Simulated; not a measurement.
# C2H7BO2Si: the cost of one run

Program: an electronic-structure code. Level of theory: UKS PBE0-D4/STO-3G. These are calculated values, not measurements.

## Step 1: The starting structure

Bond lengths: O1–C2 1.404 Å, C2–B3 1.606 Å, C2–C4 1.441 Å, B3–C4 1.506 Å, C4–O5 1.425 Å, C4–Si6 1.923 Å, O1–H7 0.980 Å, C2–H8 1.092 Å, B3–H9 1.237 Å, O5–H10 1.014 Å, Si6–H11 1.479 Å, Si6–H12 1.466 Å, Si6–H13 1.434 Å. Angles (14 of 23 angles, heavy atoms first): O1–C2–B3 111.6°, O1–C2–C4 117.4°, B3–C2–C4 59.0°, C2–B3–C4 55.1°, C2–C4–B3 66.0°, C2–C4–O5 115.5°, C2–C4–Si6 116.5°, B3–C4–O5 117.7°, B3–C4–Si6 118.1°, O5–C4–Si6 114.5°, O1–C2–H8 116.2°, B3–C2–H8 114.2°, C4–C2–H8 123.5°, C2–O1–H7 104.4°.

Structure file:

```xyz
13

O     1.1190   -1.0918   -1.8428
C     0.7492   -0.8850   -0.5039
B     1.4681    0.4108    0.1144
C    -0.0015    0.3073   -0.1998
O    -0.4904    1.0291   -1.3272
Si   -1.2368    0.1909    1.2689
H     0.4221   -1.6811   -2.2000
H     0.7747   -1.7638    0.1444
H     2.4599    1.0054    0.5531
H    -0.5774    1.9744   -0.9714
H    -2.5014   -0.4614    0.8652
H    -1.5001    1.5331    1.7961
H    -0.6651   -0.6027    2.3180
```

## Step 2: Preparing the start

Input file input.yaml:

```yaml
crystal:
  periodic: [false, false, false]
  atoms:
    - { symbol: O, position_ang: [1.119, -1.0918, -1.8428] }
    - { symbol: C, position_ang: [0.7492, -0.885, -0.5039] }
    - { symbol: B, position_ang: [1.4681, 0.4108, 0.1144] }
    - { symbol: C, position_ang: [-0.0015, 0.3073, -0.1998] }
    - { symbol: O, position_ang: [-0.4904, 1.0291, -1.3272] }
    - { symbol: Si, position_ang: [-1.2368, 0.1909, 1.2689] }
    - { symbol: H, position_ang: [0.4221, -1.6811, -2.2] }
    - { symbol: H, position_ang: [0.7747, -1.7638, 0.1444] }
    - { symbol: H, position_ang: [2.4599, 1.0054, 0.5531] }
    - { symbol: H, position_ang: [-0.5774, 1.9744, -0.9714] }
    - { symbol: H, position_ang: [-2.5014, -0.4614, 0.8652] }
    - { symbol: H, position_ang: [-1.5001, 1.5331, 1.7961] }
    - { symbol: H, position_ang: [-0.6651, -0.6027, 2.318] }
magnetization:
  spin_polarized: true
basis:
  gaussian: { orbitals: STO-3G }
hamiltonian:
  xc: pbe0
  dispersion: d4
relax:
  f_tol: 0.02
  max_steps: 40
```

Run with:

```sh
dft run input.yaml --threads 1 --pin off --max-ram 2048MiB --backend cpu --events-out ev --progress --plain --runs-dir out
```

**Question.** How long does this run take on 1 thread of Arm Neoverse V2, shared host, and how much memory does it need?

About 2.3 min, with a peak of 0.18 GiB.
